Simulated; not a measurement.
# CuF: a trial structure relaxed

Aim: relax CuF from this start, FeSi (B20) type (P2_13, No. 198), and see where it ends.

Computed with an electronic-structure code (DFT PBE, scalar-relativistic, plane waves, PAW, unless a step's input says otherwise).

## Step 1: The structure to begin with

The structure is cubic, space group P2_13 (No. 198). Conventional cell: a = 4.200 Å, b = 4.200 Å, c = 4.200 Å, α = 90.00°, β = 90.00°, γ = 90.00°. Cu (site symmetry 3) is surrounded by 7 F at 2.11 to 2.36 Å. F (site symmetry 3) has 7 Cu at 2.11 to 2.36 Å as nearest neighbours.

Structure file:

```
Cu F
1.0
     4.19961    0.00000    0.00000
     0.00000    4.19961    0.00000
     0.00000    0.00000    4.19961
Cu F
4 4
Direct
  0.13400 0.13400 0.13400
  0.36600 0.86600 0.63400
  0.63400 0.36600 0.86600
  0.86600 0.63400 0.36600
  0.84450 0.84450 0.84450
  0.65550 0.15550 0.34450
  0.34450 0.65550 0.15550
  0.15550 0.34450 0.65550
```

## Step 2: A first look at the start

input.yaml

```yaml
crystal:
  lattice:
    - [4.1996114902, 0.0, 0.0]
    - [0.0, 4.1996114902, 0.0]
    - [0.0, 0.0, 4.1996114902]
  atoms:
    - { symbol: Cu, position: [0.134, 0.134, 0.134], spin: 1.0 }
    - { symbol: Cu, position: [0.366, 0.866, 0.634], spin: 1.0 }
    - { symbol: Cu, position: [0.634, 0.366, 0.866], spin: 1.0 }
    - { symbol: Cu, position: [0.866, 0.634, 0.366], spin: 1.0 }
    - { symbol: F, position: [0.8445, 0.8445, 0.8445] }
    - { symbol: F, position: [0.6555, 0.1555, 0.3445] }
    - { symbol: F, position: [0.3445, 0.6555, 0.1555] }
    - { symbol: F, position: [0.1555, 0.3445, 0.6555] }
basis:
  ecutwfc: 420
kpoints:
  mp_grid: { grid: [4, 4, 4] }
hamiltonian:
  xc: pbe
scf:
  occupations: { method: gaussian, width: 0.1 }
  lower_state_search: "off"
output:
  forces: true
  stress: true
  eigenvalues: true
  populations: true
magnetization:
  spin_polarized: true
```

On the command line:

```
dft run input.yaml --threads 1 --pin off --max-ram 2560MiB --backend cpu --events-out ev --progress --plain --runs-dir out
```

Standard output (excerpt; [...] marks lines left out):

```text
Warning: RAYON_NUM_THREADS=1 ignored (pool sized by the plan → 1); use --threads N
[...]
Pseudopotentials: kind: paw
Pseudopotential: Cu, paw, valence charge 19, recommended cutoff 420 eV (normal), Cu.paw
Pseudopotential: F, paw, valence charge 7, recommended cutoff 420 eV (normal), F.paw
Functional definition: PBE
[...]
Crystal: 8 atoms, lattice volume = 74.067 Å³
Basis set: ecut = 420 eV, 1419 PW (Γ), exchange–correlation on 60×60×60 points (8 copies of the dense FFT grid, shifted against one another)
Bands: 65, of which v1, the nominal top of the filled ones, is band 52 counted from 1 (51 counted from 0)
Symmetry: 12 space group operations
Space group: P213 (ITA 198), of the structure as read, at distance tolerance 4.2e-5 Å
Magnetic group: BNS 198.9 (UNI 1511), of the structure as read, at distance tolerance 4.2e-5 Å
k-points: 11 of 64 (time reversal used)
[...]
WARN: the starting moments were not kept: the SCF closed with an absolute magnetisation of 2.3e-6 μB, where they sum to 4 μB in size (4 sites). That is at most 0.1 of that sum. Measured as dr2_m measures the in/out step, that magnetisation stands 9.4e-13 eV from none, at or under the [...]
  atom   3  Cu     0.26323676    -0.26323676    -0.26323676
  atom   4  Cu    -0.26323676     0.26323676    -0.26323676
  atom   5  F      0.22498032     0.22498032     0.22498032
  atom   6  F     -0.22498032    -0.22498032     0.22498032
  atom   7  F      0.22498032    -0.22498032    -0.22498032
  atom   8  F     -0.22498032     0.22498032    -0.22498032
[...]
--- Stress (GPa, compression-positive) ---
       24.687144      -0.000000       0.000000
       -0.000000      24.687144       0.000000
        0.000000       0.000000      24.687144
  P = ⅓ Tr σ = 24.6871 GPa (246.871 kbar)
--- Band table (eV; the first three rows and the last of 22) ---
[...]
--- Löwdin populations: 8 sites ---
  site symbol       q [e]    m [muB]
     0     Cu     18.3000    -0.0000
     1     Cu     18.3000    -0.0000
     2     Cu     18.3000    -0.0000
     3     Cu     18.3000    -0.0000
     4      F      7.6012     0.0000
     5      F      7.6012     0.0000
     6      F      7.6012     0.0000
     7      F      7.6012     0.0000
  spilling = 0.003801 (of n_electrons = 104.000000)
```

Wall time 20 s (1 thread of Arm Neoverse V1, shared host); peak memory 0.35 GiB.

Site by site:

```
atom  Löwdin electrons
 Cu1             18.30
 Cu2             18.30
 Cu3             18.30
 Cu4             18.30
  F5              7.60
  F6              7.60
  F7              7.60
  F8              7.60
```

The Löwdin counts miss 0.39 of the 104 electrons, which the atomic orbitals do not span, so they are no charges.

The probe gives pressure 24.7 GPa, largest force 0.46 eV/Å, gap on this mesh none (metal). With stress or forces this large, a rough relaxation on a coarse mesh goes ahead of the careful one.

(Part 1 of 4 ends here.)
